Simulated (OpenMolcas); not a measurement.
# A workflow on C5H8O2 (delta-valerolactone)

Aim: a single-point energy (singlet C5H8O2, HF/ANO-XS-MB), then a single-point energy (singlet C5H8O2, CASSCF(2,2)/ANO-XS-VDZ), then the energy (singlet C5H8O2, CASPT2(2,2)/ANO-XS-VDZ), then a single-point energy (triplet C5H8O2, CASPT2(2,2)/ANO-XS-VDZ) of C5H8O2. 

The calculation is run with OpenMolcas 26.06.

## 1. The structure to begin with

C5H8O2 has 15 atoms, charge 0, and is taken as a singlet. SMILES: `O=C1CCCCO1`. The coordinates come from a GFN2-xTB relaxation. This is one conformer, not always the lowest.

Bond lengths: O1–C2 1.202 Å, C2–C3 1.519 Å, C3–C4 1.524 Å, C4–C5 1.524 Å, C5–C6 1.521 Å, C2–O7 1.337 Å, C6–O7 1.422 Å, C3–H8 1.091 Å, C3–H9 1.095 Å, C4–H10 1.091 Å, C4–H11 1.092 Å, C5–H12 1.092 Å, C5–H13 1.090 Å, C6–H14 1.094 Å, C6–H15 1.098 Å. Some angles: O1–C2–C3 121.5°, O1–C2–O7 118.7°, C3–C2–O7 119.7°, C2–C3–C4 114.6°, C3–C4–C5 108.2°, C4–C5–C6 107.8°, C5–C6–O7 113.9°, C2–O7–C6 123.1°, C2–C3–H8 107.4°, C2–C3–H9 105.5°.

## 2. A single-point energy at HF/ANO-XS-MB (DKH2) (run 1)

File step1.input:

```
&GATEWAY
Coord
15
bohr
O     -3.10737115    -3.90309703     2.05150558
C     -1.92415693    -2.18386200     1.15471715
C      0.94635595    -2.15024377     1.20500276
C      2.15634758    -0.25004856    -0.58813946
C      0.73880733     2.24380411    -0.34321206
C     -1.98638562     1.78890924    -1.13219161
O     -3.18388616    -0.21314221     0.20027317
H      1.59279346    -4.07254877     0.83750772
H      1.46089058    -1.70186845     3.15748669
H      4.15216293    -0.01587370    -0.12740534
H      2.02939578    -0.92772325    -2.53391486
H      0.80689416     2.90165557     1.61095373
H      1.55460209     3.69794836    -1.55201317
H     -3.16721878     3.44912812    -0.78544577
H     -2.06923121     1.33696234    -3.15510563
Basis = ANO-XS-MB
Group = NoSym
&SEWARD
Relativistic = R02E00
&SCF
PrOrbitals = 1 1
```

The run is started by

```
$ export MOLCAS_MEM=1860
$ pymolcas step1.input > step1.log
```

The log of the run:

```text
--- Start Module: gateway ---
[...]
--- Stop Module: gateway /rc=_RC_ALL_IS_WELL_ ---
--- Start Module: seward ---
[...]
      Basis functions           43
--- Stop Module: seward /rc=_RC_ALL_IS_WELL_ ---
[...]
--- Start Module: scf ---
[...]
       Convergence after  12 Iterations
[...]
::    Total SCF energy                               -343.1049999983
[...]
      Total spin, S                                     0.0000000000
[...]
      Total electronic charge=   54.000000
      Total            charge=   -0.000000
[...]
      Dipole Moment (debye):
      Origin of the operator (angstrom)=   -0.5027   -0.3583    0.1957
                   X=  4.0398E+00               Y=  3.1442E+00               Z= -1.7463E+00           Total=  5.4088E+00
      Quadrupole Moment (debye*angstrom):
[...]
--- Stop Module: scf /rc=_RC_ALL_IS_WELL_ ---
[...]
```

It took 2.5 s on 1 thread of Arm Neoverse V1, shared host; peak memory 0.38 GiB.

## 3. A single-point energy at CASSCF(2,2)/ANO-XS-VDZ (DKH2, RICD fitting) (run 2)

File step2.input:

```
&GATEWAY
 Coord
 15
 bohr
 O     -3.10737115    -3.90309703     2.05150558
 C     -1.92415693    -2.18386200     1.15471715
 C      0.94635595    -2.15024377     1.20500276
 C      2.15634758    -0.25004856    -0.58813946
 C      0.73880733     2.24380411    -0.34321206
 C     -1.98638562     1.78890924    -1.13219161
 O     -3.18388616    -0.21314221     0.20027317
 H      1.59279346    -4.07254877     0.83750772
 H      1.46089058    -1.70186845     3.15748669
 H      4.15216293    -0.01587370    -0.12740534
 H      2.02939578    -0.92772325    -2.53391486
 H      0.80689416     2.90165557     1.61095373
 H      1.55460209     3.69794836    -1.55201317
 H     -3.16721878     3.44912812    -0.78544577
 H     -2.06923121     1.33696234    -3.15510563
 Basis = ANO-XS-MB
 Group = NoSym

&SEWARD
 Relativistic = R02E00

&RASSCF
 FileOrb = $CurrDir/step1.ScfOrb
 Spin = 1
 Nactel = 2 0 0
 Inactive = 26
 Ras2 = 2
 OrbListing = Nothing
>>> COPY $Project.RunFile RUNFIL1
>>> COPY $Project.RasOrb INPORB

&GATEWAY
 Coord
 15
 bohr
 O     -3.10737115    -3.90309703     2.05150558
 C     -1.92415693    -2.18386200     1.15471715
 C      0.94635595    -2.15024377     1.20500276
 C      2.15634758    -0.25004856    -0.58813946
 C      0.73880733     2.24380411    -0.34321206
 C     -1.98638562     1.78890924    -1.13219161
 O     -3.18388616    -0.21314221     0.20027317
 H      1.59279346    -4.07254877     0.83750772
 H      1.46089058    -1.70186845     3.15748669
 H      4.15216293    -0.01587370    -0.12740534
 H      2.02939578    -0.92772325    -2.53391486
 H      0.80689416     2.90165557     1.61095373
 H      1.55460209     3.69794836    -1.55201317
 H     -3.16721878     3.44912812    -0.78544577
 H     -2.06923121     1.33696234    -3.15510563
 Basis = ANO-XS-VDZ
 Group = NoSym
 RICD

&SEWARD
 Relativistic = R02E00
>>> COPY $Project.RunFile RUNFIL2

&EXPBAS

&RASSCF
 FileOrb = $Project.ExpOrb
 Spin = 1
 Nactel = 2 0 0
 Inactive = 26
 Ras2 = 2
 OrbListing = Nothing
 OrbAppear = Compact
```

The run is started by

```
$ export MOLCAS_MEM=1860
$ pymolcas step2.input > step2.log
```

The log of the run:

```text
--- Start Module: gateway ---
[...]
      Basis functions           43
[...]
      Number of active orbitals                  2
[...]
      Spin quantum number                      0.0
[...]
      Active orbitals                            2
[...]
      Number of CSFs                             3
[...]
      Number of root(s) required                 1
[...]
      Convergence after 16 iterations
[...]
      printout of CI-coefficients larger than  0.05 for root  1
      energy=    -343.135806
      conf/sym  11     Coeff  Weight
             1  20   0.97882 0.95810
             3  02  -0.20470 0.04190
      Natural orbitals and occupation numbers for root  1
      sym 1:   1.916195   0.083805
      ************************************************************************************************************************
      *                                                    Final results                                                     *
[...]
::    RASSCF root number  1 Total energy:   -343.13580639
[...]
      Basis functions           79
[...]
      Convergence after 15 iterations
[...]
      Natural orbitals and occupation numbers for root  1
      sym 1:   1.928507   0.071493
      ************************************************************************************************************************
      *                                                    Final results                                                     *
[...]
::    RASSCF root number  1 Total energy:   -343.77498055
[...]
      Total electronic charge=   54.000000
      Total            charge=   -0.000000
[...]
      Dipole Moment (debye):
      Origin of the operator (angstrom)=   -0.5027   -0.3583    0.1957
                   X=  4.0122E+00               Y=  3.0052E+00               Z= -1.6739E+00           Total=  5.2850E+00
      Quadrupole Moment (debye*angstrom):
[...]
```

Run time: 6.9 s. Hardware: 1 thread of Arm Neoverse V1, shared host; peak memory 0.38 GiB.

Run 3 isn't shown in full; the table further down has it.

## 4. The triplet: a single-point energy at CASPT2(2,2)/ANO-XS-VDZ (DKH2, RICD fitting, ipea shift 0.25 Eh, pt2 variant SS) (run 4)

File step4.input:

```
&GATEWAY
 Coord
 15
 angstrom
 O       -1.644350      -2.065430       1.085610
 C       -1.018220      -1.155650       0.611050
 C        0.500790      -1.137860       0.637660
 C        1.141090      -0.132320      -0.311230
 C        0.390960       1.187370      -0.181620
 C       -1.051150       0.946650      -0.599130
 O       -1.684840      -0.112790       0.105980
 H        0.842870      -2.155100       0.443190
 H        0.773070      -0.900590       1.670870
 H        2.197230      -0.008400      -0.067420
 H        1.073910      -0.490930      -1.340890
 H        0.426990       1.535490       0.852480
 H        0.822660       1.956870      -0.821290
 H       -1.676020       1.825200      -0.415640
 H       -1.094990       0.707490      -1.669610
 Basis
 ANO-XS-VDZ
 Group
 NoSym
 RICD

&SEWARD
 Relativistic
 R02E00

&RASSCF
 FileOrb
 $CurrDir/step2.RasOrb
 Spin
 3
 Nactel
 2 0 0
 Inactive
 26
 Ras2
 2
 OrbListing
 Nothing
 OrbAppear
 Compact

&CASPT2
 Imaginary
 0.2
```

The run is started by

```
$ export MOLCAS_MEM=1860
$ pymolcas step4.input > step4.log
```

The log of the run:

```text
--- Start Module: gateway ---
[...]
--- Stop Module: gateway /rc=_RC_ALL_IS_WELL_ ---
[...]
      Basis functions           79
[...]
--- Start Module: rasscf ---
[...]
      Number of active orbitals                  2
[...]
      Spin quantum number                      1.0
[...]
      Active orbitals                            2
[...]
      Number of CSFs                             1
[...]
      Number of root(s) required                 1
[...]
      Convergence after 29 iterations
[...]
      printout of CI-coefficients larger than  0.05 for root  1
      energy=    -343.594545
      conf/sym  11     Coeff  Weight
             1  uu   1.00000 1.00000
      Natural orbitals and occupation numbers for root  1
      sym 1:   1.000000   1.000000
      ************************************************************************************************************************
      *                                                    Final results                                                     *
[...]
::    RASSCF root number  1 Total energy:   -343.59454490
[...]
      Total electronic charge=   54.000000
      Total            charge=   -0.000000
[...]
      Dipole Moment (debye):
      Origin of the operator (angstrom)=   -0.5027   -0.3583    0.1957
                   X=  2.8012E+00               Y=  1.8414E+00               Z= -1.0593E+00           Total=  3.5156E+00
      Quadrupole Moment (debye*angstrom):
[...]
--- Stop Module: rasscf /rc=_RC_ALL_IS_WELL_ ---
[...]
--- Start Module: caspt2 ---
[...]
      E2 (Variational):          -0.6120790477
      Total energy:            -344.2066239499
[...]
      Reference weight:           0.82089
[...]
::    CASPT2 Root  1     Total energy:   -344.20662395
[...]
--- Stop Module: caspt2 /rc=_RC_ALL_IS_WELL_ ---
[...]
```

Run time: 6.6 s. Hardware: 1 thread of Arm Neoverse V1, shared host; peak memory 0.083 GiB.

## 5. The series

```csv
run,level,integral approximation,active rule,partner,energy (Eh),dipole moment (D) of the reference,wall time
1,HF/ANO-XS-MB (DKH2),none,–,base,-343.105000,5.41,2.5 s
2,"CASSCF(2,2)/ANO-XS-VDZ (DKH2, RICD fitting)",RICD,frontier window,base,-343.774981,5.28,6.9 s
3,"CASPT2(2,2)/ANO-XS-VDZ (DKH2, RICD fitting, ipea shift 0.25 Eh, pt2 variant SS)",RICD,frontier window,base,-344.404752,5.28,3.6 s
4,"CASPT2(2,2)/ANO-XS-VDZ (DKH2, RICD fitting, ipea shift 0.25 Eh, pt2 variant SS)",RICD,frontier window,triplet,-344.206624,3.52,6.6 s
```

## 6. Results

```
                                        quantity          value
                           triplet: total energy  -344.20662 Eh
         triplet: dipole moment (CASSCF density)         3.52 D
vertical energy of the triplet above the singlet       5.391 eV
```

What this shows: At this shape the triplet lies 5.39 eV (520 kJ/mol) above the singlet. In run 1 the basis is minimal, so the values are rough. All runs together took 20 s, the longest 6.9 s.
